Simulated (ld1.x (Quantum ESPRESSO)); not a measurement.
**Ho, TM semilocal: a sweep of the radius of the s waves**

One potential is built and tested. Then the radius of the s waves is changed, to learn what it costs or gains.

Method: ld1.x (Quantum ESPRESSO) 7.5, PBEsol, scalar-relativistic.

### 1 The atom and the settings

Typed settings, in words:

```
element                 : holmium (Ho, Z = 67)
type                    : norm-conserving Troullier–Martins (semilocal form)
frozen core             : [Xe]
valence charge          : 13
reference configuration : 4f11 5d0 6s0 6p0 (charge +2)
partial waves           : 6s (bound, empty): rc 2.20 bohr; 5d (bound, empty): rc 2.25 bohr; 4f (bound): rc 0.65 bohr; 6p (bound, empty): rc 3.10 bohr
local potential         : the p channel
core correction         : a·sin(br)/r model core inside 0.55 bohr
```

The outer shells as boxes (Hund's rule for the drawing; the calculation is spin-unpolarised):

```
[Xe] core
4f [↑↓][↑↓][↑↓][↑↓][↑ ][↑ ][↑ ]
5d [  ][  ][  ][  ][  ]
6s [  ]
6p [  ][  ][  ]
```

An earlier all-electron run gives the scale for the radii.

All-electron outer shells of the reference configuration (PBEsol, scalar-relativistic, ld1.x):

```tsv
shell	level (eV)	outermost node (bohr)	outermost maximum (bohr)
5s	-64.71	0.61	1.14
5p	-40.11	0.66	1.29
4f	-17.31	–	0.53
6s	-14.51	1.52	2.99
5d	-13.45	0.75	1.91
6p	-10.06	1.83	3.74
```

### 2 The first potential

Ho.in reads:

```
 &input
   title='Ho', zed=67., rel=1, dft='PBESOL', iswitch=3,
   config='[Xe] 4f11 5d0 6s0 6p0',
   nld=4, rlderiv=3.35, eminld=-3.0, emaxld=5.0, deld=0.02
 /
 &inputp
   pseudotype=1, tm=.true., lloc=1,
   nlcc=.true., rcore=0.55,
   file_pseudopw='Ho.pp', file_wfcaegen='ae.wfc', file_wfcncgen='nc.wfc'
 /
4
6S  1  0   0.00   0.00  2.20  2.20  0.0
5D  3  2   0.00   0.00  2.25  2.25  0.0
4F  4  3  11.00   0.00  0.65  0.65  0.0
6P  2  1   0.00   0.00  3.10  3.10  0.0
 &test
   configts(1)='4f11 5d0 6s0 6p0'
 /
```

On the command line:

```
ld1.x < Ho.in > Ho.out
```

The output, Ho.out (without the banner and most projector matrices):

```text
     Program LD1 v.7.5
     --------------------------- All-electron run ----------------------------

     Ho
     scalar relativistic calculation

     atomic number is 67.00
     dft =PBESOL   lsd =0 sic =0 latt =0  beta=0.20 tr2=1.0E-14
     Exchange-correlation= PBESOL
                           (   1   4  10   8   0   0   0)
     mesh =1265 r(mesh) =  99.01857 a.u. xmin = -7.00 dx = 0.01250
     1 Ry =  13.60569312 eV, c = 137.03599908

     n l     nl                  e(Ry)          e(Ha)          e(eV)
     1 0     1S 1( 2.00)     -4078.6512     -2039.3256    -55492.8762
     2 0     2S 1( 2.00)      -683.1019      -341.5510     -9294.0749
     2 1     2P 1( 6.00)      -605.3254      -302.6627     -8235.8711
     3 0     3S 1( 2.00)      -153.3488       -76.6744     -2086.4174
     3 1     3P 1( 6.00)      -129.5865       -64.7932     -1763.1141
     4 0     4S 1( 2.00)       -31.0991       -15.5495      -423.1245
     4 1     4P 1( 6.00)       -23.2803       -11.6401      -316.7445
     3 2     3D 1(10.00)       -99.4360       -49.7180     -1352.8950
     5 0     5S 1( 2.00)        -4.7560        -2.3780       -64.7087
     5 1     5P 1( 6.00)        -2.9483        -1.4741       -40.1131
     4 2     4D 1(10.00)       -12.7244        -6.3622      -173.1246
     4 3     4F 1(11.00)        -1.2720        -0.6360       -17.3067
     5 2     5D 1( 0.00)        -0.9887        -0.4943       -13.4518
     6 0     6S 1( 0.00)        -1.0667        -0.5333       -14.5126
     6 1     6P 1( 0.00)        -0.7391        -0.3695       -10.0553

     final scf error:  6.8E-15 reached in  29 iterations

     Etot =  -25223.174249 Ry,  -12611.587125 Ha, -343178.768425 eV

     Ekin =   27279.659207 Ry,   13639.829604 Ha,  371158.671671 eV
     Encl =  -61758.228908 Ry,  -30879.114454 Ha, -840263.510338 eV
     Eh   =    9787.098256 Ry,    4893.549128 Ha,  133160.255440 eV
     Exc  =    -531.702805 Ry,    -265.851403 Ha,   -7234.185199 eV

     normalization and overlap integrals

     s(1S/1S) =  1.000000  <r> =   0.0207  <r2> =    0.0006  r(max) =   0.0132
     s(2S/2S) =  1.000000  <r> =   0.0881  <r2> =    0.0092  r(max) =   0.0749
     s(2P/2P) =  1.000000  <r> =   0.0781  <r2> =    0.0074  r(max) =   0.0605
     s(3S/3S) =  1.000000  <r> =   0.2299  <r2> =    0.0604  r(max) =   0.2113
     s(3P/3P) =  1.000000  <r> =   0.2289  <r2> =    0.0607  r(max) =   0.2086
     s(4S/4S) =  1.000000  <r> =   0.5190  <r2> =    0.3041  r(max) =   0.4821
     s(4P/4P) =  1.000000  <r> =   0.5503  <r2> =    0.3447  r(max) =   0.5068
     s(3D/3D) =  1.000000  <r> =   0.2079  <r2> =    0.0507  r(max) =   0.1687
     s(5S/5S) =  1.000000  <r> =   1.2752  <r2> =    1.8316  r(max) =   1.1420
     s(5P/5P) =  1.000000  <r> =   1.5086  <r2> =    2.5875  r(max) =   1.2941
     s(4D/4D) =  1.000000  <r> =   0.5968  <r2> =    0.4137  r(max) =   0.5261
     s(4F/4F) =  1.000000  <r> =   0.8420  <r2> =    0.9650  r(max) =   0.5261
     s(5D/5D) =  1.000000  <r> =   2.4392  <r2> =    7.0025  r(max) =   1.9066
     s(6S/6S) =  1.000000  <r> =   3.3467  <r2> =   12.5337  r(max) =   2.9901
     s(6P/6P) =  1.000000  <r> =   4.1631  <r2> =   19.4243  r(max) =   3.7446

     ------------------------ End of All-electron run ------------------------

     --------------------- Generating NC pseudopotential ---------------------

      Generating local pot.: lloc=1, matching radius rcloc =   3.1000

      Computing core charge for nlcc:

       r > 0.55 : true rho core
       r < 0.55 : rho core = a sin(br)/r    a= 101.08  b=   4.20

      Integrated core pseudo-charge :  30.01

      Wfc   6S  rcut= 2.215  Using Troullier-Martins method

      Wfc   5D  rcut= 2.271  Using Troullier-Martins method

      Wfc   4F  rcut= 0.651  Using Troullier-Martins method

     ------------------- End of pseudopotential generation -------------------

     [... the all-electron block is printed once more ...]


     Computing logarithmic derivative in   3.36718
     Computing logarithmic derivative in   3.36718
     Computing the partial wave expansion
     R is outside the sphere for l=    0 j= 0.00
       no projector for channel:   1
     R is outside the sphere for l=    2 j= 0.00
     R is outside the sphere for l=    3 j= 0.00

     ---------------------- Testing the pseudopotential ----------------------

     Ho
     scalar relativistic calculation

     atomic number is 67.00   valence charge is 13.00
     dft =PBESOL   lsd =0 sic =0 latt =0  beta=0.20 tr2=1.0E-14
     mesh =1265 r(mesh) =  99.01857 xmin = -7.00 dx = 0.01250

     n l     nl             e AE (Ry)        e PS (Ry)    De AE-PS (Ry)
     4 3     4F   1(11.00)       -1.27202       -1.27079       -0.00123
     3 2     5D   1( 0.00)       -0.98869       -0.98869       -0.00000
     1 0     6S   1( 0.00)       -1.06666       -1.06666       -0.00000
     2 1     6P   1( 0.00)       -0.73905       -0.73905       -0.00000

     eps = 3.5E-15  iter = 16

     Etot =  -25223.174249 Ry,  -12611.587125 Ha, -343178.768425 eV
     Etotps =  -234.997712 Ry,    -117.498856 Ha,   -3197.306748 eV

     Ekin =     468.250974 Ry,     234.125487 Ha,    6370.879051 eV
     Encl =    -273.600139 Ry,    -136.800069 Ha,   -3722.519525 eV
     Ehrt =     135.796967 Ry,      67.898484 Ha,    1847.611864 eV
     Ecxc =    -126.450723 Ry,     -63.225362 Ha,   -1720.449733 eV
     (Ecc =     -87.172733 Ry,     -43.586367 Ha,   -1186.045458 eV)
     Epseu=    -438.994791 Ry,    -219.497395 Ha,   -5972.828405 eV

     ---------------------- End of pseudopotential test ----------------------
```

Run time: 2.4 s. Hardware: 1 thread, shared host. This counts the later configuration tests of the new file too.

All-electron and pseudo partial waves u(r) = r·R(r), from the program's wave files:

```csv
r (bohr),6s AE,6s PS,6p AE,6p PS
0.155,-0.1298,0.0969,-0.1079,0.0044
0.310,0.1090,0.1757,0.0783,0.0171
0.465,0.1737,0.2229,0.1566,0.0365
0.620,-0.0300,0.2347,0.0297,0.0605
0.775,-0.2271,0.2192,-0.1291,0.0864
0.930,-0.3181,0.1915,-0.2378,0.1116
1.085,-0.3075,0.1659,-0.2824,0.1345
1.240,-0.2274,0.1512,-0.2729,0.1541
1.395,-0.1097,0.1522,-0.2254,0.1710
1.550,0.0222,0.1730,-0.1537,0.1865
1.705,0.1525,0.2181,-0.0692,0.2024
1.860,0.2718,0.2891,0.0200,0.2211
2.015,0.3749,0.3765,0.1084,0.2444
2.170,0.4600,0.4600,0.1920,0.2741
2.325,0.5269,0.5269,0.2685,0.3108
2.480,0.5765,0.5765,0.3365,0.3538
2.635,0.6104,0.6104,0.3953,0.4002
2.790,0.6307,0.6307,0.4450,0.4457
2.945,0.6393,0.6393,0.4858,0.4858
3.100,0.6381,0.6381,0.5179,0.5179
3.255,0.6286,0.6286,0.5418,0.5418
3.410,0.6125,0.6125,0.5583,0.5583
3.565,0.5912,0.5912,0.5679,0.5679
3.720,0.5658,0.5658,0.5713,0.5713
3.875,0.5375,0.5375,0.5693,0.5693
4.030,0.5073,0.5073,0.5626,0.5626
```

### 3 Testing the new file in other configurations

Ho.test.in reads:

```
 &input
   title='Ho', zed=67., rel=1, dft='PBESOL', iswitch=2,
   config='[Xe] 4f11 5d0 6s0 6p0'
 /
 &test
   file_pseudo='Ho.pp', nconf=8,
   configts(1)='4f11 5d0 6s0 6p0',
   configts(2)='4f11 5d0 6s2 6p0',
   configts(3)='4f11 5d0 6s1 6p0',
   configts(4)='4f10 5d0 6s0 6p0',
   configts(5)='4f10 5d1 6s2 6p0',
   configts(6)='4f10 5d1 6s1 6p0',
   configts(7)='4f11 5d1 6s0 6p0',
   configts(8)='4f10 5d0 6s2 6p0'
 /
```

On the command line:

```
ld1.x < Ho.test.in > Ho.test.out
```

Ho.test.out, the pseudopotential blocks, each with the warnings that came before it:

```text
     ---------------------- Testing the pseudopotential ----------------------

     Ho
     scalar relativistic calculation

     atomic number is 67.00   valence charge is 13.00
     dft =PBESOL   lsd =0 sic =0 latt =0  beta=0.20 tr2=1.0E-14
     mesh =1265 r(mesh) =  99.01857 xmin = -7.00 dx = 0.01250

     n l     nl             e AE (Ry)        e PS (Ry)    De AE-PS (Ry)
     4 3     4F   1(11.00)       -1.27202       -1.27079       -0.00123
     3 2     5D   1( 0.00)       -0.98869       -0.98869       -0.00000
     1 0     6S   1( 0.00)       -1.06666       -1.06666       -0.00000
     2 1     6P   1( 0.00)       -0.73905       -0.73905       -0.00000

     eps = 8.9E-15  iter = 19

     Etot =  -25223.174249 Ry,  -12611.587125 Ha, -343178.768425 eV
     Etotps =  -234.997710 Ry,    -117.498855 Ha,   -3197.306734 eV

     Ekin =     468.250974 Ry,     234.125487 Ha,    6370.879056 eV
     Encl =    -273.600139 Ry,    -136.800069 Ha,   -3722.519528 eV
     Ehrt =     135.796967 Ry,      67.898484 Ha,    1847.611867 eV
     Ecxc =    -126.450723 Ry,     -63.225362 Ha,   -1720.449733 eV
     (Ecc =     -87.172733 Ry,     -43.586367 Ha,   -1186.045458 eV)
     Epseu=    -438.994790 Ry,    -219.497395 Ha,   -5972.828395 eV

     ---------------------- End of pseudopotential test ----------------------

     ---------------------- Testing the pseudopotential ----------------------

     Ho
     scalar relativistic calculation

     atomic number is 67.00   valence charge is 13.00
     dft =PBESOL   lsd =0 sic =0 latt =0  beta=0.20 tr2=1.0E-14
     mesh =1265 r(mesh) =  99.01857 xmin = -7.00 dx = 0.01250

     n l     nl             e AE (Ry)        e PS (Ry)    De AE-PS (Ry)
     4 3     4F   1(11.00)       -0.23422       -0.23332       -0.00091
     3 2     5D   1( 0.00)       -0.07781       -0.07662       -0.00119
     1 0     6S   1( 2.00)       -0.27972       -0.28172        0.00199
     2 1     6P   1( 0.00)       -0.08283       -0.08469        0.00187

     eps = 2.8E-15  iter = 16

     Etot =  -25224.498643 Ry,  -12612.249321 Ha, -343196.787715 eV
     Etotps =  -236.323750 Ry,    -118.161875 Ha,   -3215.348425 eV
     dEtot_ae =      -1.324393 Ry
     dEtot_ps =      -1.326040 Ry,   Delta E=       0.001647 Ry

     Ekin =     466.838960 Ry,     233.419480 Ha,    6351.667632 eV
     Encl =    -286.674441 Ry,    -143.337220 Ha,   -3900.404470 eV
     Ehrt =     148.110149 Ry,      74.055074 Ha,    2015.141233 eV
     Ecxc =    -127.010983 Ry,     -63.505492 Ha,   -1728.072464 eV
     (Ecc =     -87.172733 Ry,     -43.586367 Ha,   -1186.045458 eV)
     Epseu=    -437.587435 Ry,    -218.793718 Ha,   -5953.680357 eV

     ---------------------- End of pseudopotential test ----------------------

     ---------------------- Testing the pseudopotential ----------------------

     Ho
     scalar relativistic calculation

     atomic number is 67.00   valence charge is 13.00
     dft =PBESOL   lsd =0 sic =0 latt =0  beta=0.20 tr2=1.0E-14
     mesh =1265 r(mesh) =  99.01857 xmin = -7.00 dx = 0.01250

     n l     nl             e AE (Ry)        e PS (Ry)    De AE-PS (Ry)
     4 3     4F   1(11.00)       -0.71335       -0.70803       -0.00532  !
     3 2     5D   1( 0.00)       -0.49837       -0.49625       -0.00212
     1 0     6S   1( 1.00)       -0.65706       -0.65762        0.00056
     2 1     6P   1( 0.00)       -0.39781       -0.39929        0.00148

     eps = 1.0E-14  iter = 18

     Etot =  -25224.033918 Ry,  -12612.016959 Ha, -343190.464806 eV
     Etotps =  -235.857368 Ry,    -117.928684 Ha,   -3209.002970 eV
     dEtot_ae =      -0.859668 Ry
     dEtot_ps =      -0.859658 Ry,   Delta E=      -0.000011 Ry

     Ekin =     467.189407 Ry,     233.594703 Ha,    6356.435697 eV
     Encl =    -280.620226 Ry,    -140.310113 Ha,   -3818.032683 eV
     Ehrt =     142.244222 Ry,      71.122111 Ha,    1935.331238 eV
     Ecxc =    -126.737288 Ry,     -63.368644 Ha,   -1724.348643 eV
     (Ecc =     -87.172733 Ry,     -43.586367 Ha,   -1186.045458 eV)
     Epseu=    -437.933483 Ry,    -218.966742 Ha,   -5958.388578 eV

     ---------------------- End of pseudopotential test ----------------------

     Warning: n=1, l=0 expected 0 nodes, found 1
     ---------------------- Testing the pseudopotential ----------------------

     Ho
     scalar relativistic calculation

     atomic number is 67.00   valence charge is 13.00
     dft =PBESOL   lsd =0 sic =0 latt =0  beta=0.20 tr2=1.0E-14
     mesh =1265 r(mesh) =  99.01857 xmin = -7.00 dx = 0.01250

     n l     nl             e AE (Ry)        e PS (Ry)    De AE-PS (Ry)
     4 3     4F   1(10.00)       -2.58273       -2.77653        0.19380  !
     3 2     5D   1( 0.00)       -1.82868       -1.89703        0.06835  !
     1 0     6S   1( 0.00)       -1.70456       -2.06894        0.36438  !
     2 1     6P   1( 0.00)       -1.27998       -1.31817        0.03819  !

     eps = 9.9E-15  iter = 12

     Etot =  -25221.263076 Ry,  -12610.631538 Ha, -343152.765586 eV
     Etotps =  -233.002661 Ry,    -116.501330 Ha,   -3170.162697 eV
     dEtot_ae =       1.911173 Ry
     dEtot_ps =       1.995050 Ry,   Delta E=      -0.083876 Ry

     Ekin =     456.602064 Ry,     228.301032 Ha,    6212.387564 eV
     Encl =    -256.600240 Ry,    -128.300120 Ha,   -3491.224117 eV
     Ehrt =     119.840512 Ry,      59.920256 Ha,    1630.513231 eV
     Ecxc =    -124.553571 Ry,     -62.276785 Ha,   -1694.637662 eV
     (Ecc =     -87.172733 Ry,     -43.586367 Ha,   -1186.045458 eV)
     Epseu=    -428.291426 Ry,    -214.145713 Ha,   -5827.201713 eV

     ---------------------- End of pseudopotential test ----------------------

     ---------------------- Testing the pseudopotential ----------------------

     Ho
     scalar relativistic calculation

     atomic number is 67.00   valence charge is 13.00
     dft =PBESOL   lsd =0 sic =0 latt =0  beta=0.20 tr2=1.0E-14
     mesh =1265 r(mesh) =  99.01857 xmin = -7.00 dx = 0.01250

     n l     nl             e AE (Ry)        e PS (Ry)    De AE-PS (Ry)
     4 3     4F   1(10.00)       -0.69018       -0.70714        0.01695  !
     3 2     5D   1( 1.00)       -0.16324       -0.15291       -0.01033  !
     1 0     6S   1( 2.00)       -0.32031       -0.31679       -0.00352
     2 1     6P   1( 0.00)       -0.09637       -0.08815       -0.00822  !

     eps = 8.8E-15  iter = 16

     Etot =  -25224.158948 Ry,  -12612.079474 Ha, -343192.165932 eV
     Etotps =  -235.963598 Ry,    -117.981799 Ha,   -3210.448300 eV
     dEtot_ae =      -0.984699 Ry
     dEtot_ps =      -0.965887 Ry,   Delta E=      -0.018811 Ry

     Ekin =     452.340848 Ry,     226.170424 Ha,    6154.410759 eV
     Encl =    -281.369541 Ry,    -140.684771 Ha,   -3828.227632 eV
     Ehrt =     142.952807 Ry,      71.476404 Ha,    1944.972029 eV
     Ecxc =    -126.102715 Ry,     -63.051357 Ha,   -1715.714837 eV
     (Ecc =     -87.172733 Ry,     -43.586367 Ha,   -1186.045458 eV)
     Epseu=    -423.784997 Ry,    -211.892498 Ha,   -5765.888619 eV

     ---------------------- End of pseudopotential test ----------------------

     ---------------------- Testing the pseudopotential ----------------------

     Ho
     scalar relativistic calculation

     atomic number is 67.00   valence charge is 13.00
     dft =PBESOL   lsd =0 sic =0 latt =0  beta=0.20 tr2=1.0E-14
     mesh =1265 r(mesh) =  99.01857 xmin = -7.00 dx = 0.01250

     n l     nl             e AE (Ry)        e PS (Ry)    De AE-PS (Ry)
     4 3     4F   1(10.00)       -1.17010       -1.17790        0.00779  !
     3 2     5D   1( 1.00)       -0.60483       -0.58982       -0.01502  !
     1 0     6S   1( 1.00)       -0.71186       -0.71180       -0.00005
     2 1     6P   1( 0.00)       -0.42841       -0.41232       -0.01610  !

     eps = 2.4E-15  iter = 21

     Etot =  -25223.646809 Ry,  -12611.823405 Ha, -343185.197931 eV
     Etotps =  -235.454073 Ry,    -117.727036 Ha,   -3203.515855 eV
     dEtot_ae =      -0.472560 Ry
     dEtot_ps =      -0.456362 Ry,   Delta E=      -0.016198 Ry

     Ekin =     452.532720 Ry,     226.266360 Ha,    6157.021312 eV
     Encl =    -275.304556 Ry,    -137.652278 Ha,   -3745.709309 eV
     Ehrt =     137.126583 Ry,      68.563292 Ha,    1865.702210 eV
     Ecxc =    -125.814841 Ry,     -62.907420 Ha,   -1711.798114 eV
     (Ecc =     -87.172733 Ry,     -43.586367 Ha,   -1186.045458 eV)
     Epseu=    -423.993978 Ry,    -211.996989 Ha,   -5768.731955 eV

     ---------------------- End of pseudopotential test ----------------------

     ---------------------- Testing the pseudopotential ----------------------

     Ho
     scalar relativistic calculation

     atomic number is 67.00   valence charge is 13.00
     dft =PBESOL   lsd =0 sic =0 latt =0  beta=0.20 tr2=1.0E-14
     mesh =1265 r(mesh) =  99.01857 xmin = -7.00 dx = 0.01250

     n l     nl             e AE (Ry)        e PS (Ry)    De AE-PS (Ry)
     4 3     4F   1(11.00)       -0.59367       -0.57125       -0.02242  !
     3 2     5D   1( 1.00)       -0.41951       -0.41208       -0.00743  !
     1 0     6S   1( 0.00)       -0.59815       -0.59891        0.00076
     2 1     6P   1( 0.00)       -0.35600       -0.35917        0.00317

     eps = 6.8E-15  iter = 16

     Etot =  -25223.864843 Ry,  -12611.932421 Ha, -343188.164426 eV
     Etotps =  -235.682370 Ry,    -117.841185 Ha,   -3206.621999 eV
     dEtot_ae =      -0.690593 Ry
     dEtot_ps =      -0.684659 Ry,   Delta E=      -0.005934 Ry

     Ekin =     467.449710 Ry,     233.724855 Ha,    6359.977305 eV
     Encl =    -281.828184 Ry,    -140.914092 Ha,   -3834.467787 eV
     Ehrt =     143.818459 Ry,      71.909229 Ha,    1956.749816 eV
     Ecxc =    -126.895104 Ry,     -63.447552 Ha,   -1726.495846 eV
     (Ecc =     -87.172733 Ry,     -43.586367 Ha,   -1186.045458 eV)
     Epseu=    -438.227250 Ry,    -219.113625 Ha,   -5962.385488 eV

     ---------------------- End of pseudopotential test ----------------------

     ---------------------- Testing the pseudopotential ----------------------

     Ho
     scalar relativistic calculation

     atomic number is 67.00   valence charge is 13.00
     dft =PBESOL   lsd =0 sic =0 latt =0  beta=0.20 tr2=1.0E-14
     mesh =1265 r(mesh) =  99.01857 xmin = -7.00 dx = 0.01250

     n l     nl             e AE (Ry)        e PS (Ry)    De AE-PS (Ry)
     4 3     4F   1(10.00)       -1.33774       -1.24748       -0.09026  !
     3 2     5D   1( 0.00)       -0.71119       -0.66867       -0.04252  !
     1 0     6S   1( 2.00)       -0.77930       -0.76443       -0.01486  !
     2 1     6P   1( 0.00)       -0.47476       -0.44683       -0.02792  !

     eps = 5.6E-15  iter = 24

     Etot =  -25223.734983 Ry,  -12611.867492 Ha, -343186.397598 eV
     Etotps =  -235.563263 Ry,    -117.781631 Ha,   -3205.001465 eV
     dEtot_ae =      -0.560734 Ry
     dEtot_ps =      -0.565552 Ry,   Delta E=       0.004818 Ry

     Ekin =     447.426652 Ry,     223.713326 Ha,    6087.549715 eV
     Encl =    -274.843675 Ry,    -137.421837 Ha,   -3739.438697 eV
     Ehrt =     136.333588 Ry,      68.166794 Ha,    1854.912955 eV
     Ecxc =    -125.806657 Ry,     -62.903328 Ha,   -1711.686764 eV
     (Ecc =     -87.172733 Ry,     -43.586367 Ha,   -1186.045458 eV)
     Epseu=    -418.673170 Ry,    -209.336585 Ha,   -5696.338673 eV

     ---------------------- End of pseudopotential test ----------------------
```

Energies count from the reference configuration 4f11 5d0 6s0 6p0; the error is all-electron less pseudo. A star marks tests that logged a warning. The frozen-core shift comes from a second all-electron run, not shown, with the core orbitals held at their reference shape; it is that run's ΔE less the relaxed one.

| valence configuration | charge | ΔE all-electron (eV) | error AE − PS (meV) | frozen-core shift (meV) |
| --- | --- | --- | --- | --- |
| 4f11 5d0 6s2 6p0 | 0 | -18.019 | +22 | +43 |
| 4f11 5d0 6s1 6p0 | +1 | -11.696 | -0.1 | +19 |
| 4f10 5d0 6s0 6p0 * | +3 | 26.003 | -1141 | +1149 |
| 4f10 5d1 6s2 6p0 | 0 | -13.398 | -256 | +358 |
| 4f10 5d1 6s1 6p0 | +1 | -6.430 | -220 | +372 |
| 4f11 5d1 6s0 6p0 | +1 | -9.396 | -81 | +73 |
| 4f10 5d0 6s2 6p0 | +1 | -7.629 | +66 | +604 |

### 4 Logarithmic derivatives

Taken from the files of the generation run. The phase is arctan(r·u′/u) with u = r·R, unwrapped, with energies in Ry. A pole is an energy at which the radial function vanishes at the test radius. The pseudo phase is shifted by a multiple of π to meet the all-electron one at the reference energy. Levels narrower than the energy grid can be missing from the poles. The last column is the largest difference on the grid between −1 and +1 Ry.

```tsv
channel	radius (bohr)	reference (Ry)	poles AE	poles PS	window around the reference with phases within 0.05 rad (Ry)	largest difference near zero (rad)
s	3.37	-1.07	0.21	-0.51, 0.76	below -0.7	3.064
p	3.37	-0.74	-2.91, 1.27	0.43, 3.20	-2.6 to -0.5	0.334
d	3.37	-0.99	-0.63, 3.21	-0.63, 3.14	the whole range	0.029
f	3.37	-1.27	-1.26, 1.69	-1.26, 1.69	not even at the reference energy	0.002
```

Phases (rad) along the scan:

```csv
E (Ry),s AE,s PS,f AE,f PS
-3.00,1.328,1.322,1.391,1.391
-2.52,1.276,1.268,1.372,1.372
-2.04,1.174,1.162,1.347,1.347
-1.56,0.880,0.860,1.302,1.302
-1.08,-0.481,-0.482,-1.849,-1.849
-0.60,-1.310,-1.406,-1.970,-1.969
-0.12,-1.503,-4.506,-2.252,-2.252
0.36,-1.594,-4.655,-3.479,-3.476
0.84,-1.661,-4.722,-4.403,-4.402
1.32,-1.731,-4.770,-4.626,-4.626
1.80,-1.837,-4.815,-4.733,-4.732
2.28,-2.087,-4.867,-4.819,-4.818
2.76,-3.179,-4.943,-4.932,-4.931
3.24,-4.247,-5.090,-5.222,-5.215
3.72,-4.488,-5.553,-6.772,-6.744
4.20,-4.583,-6.950,-7.545,-7.540
4.68,-4.636,-7.498,-7.707,-7.705
```

[end of part 1 of 2]
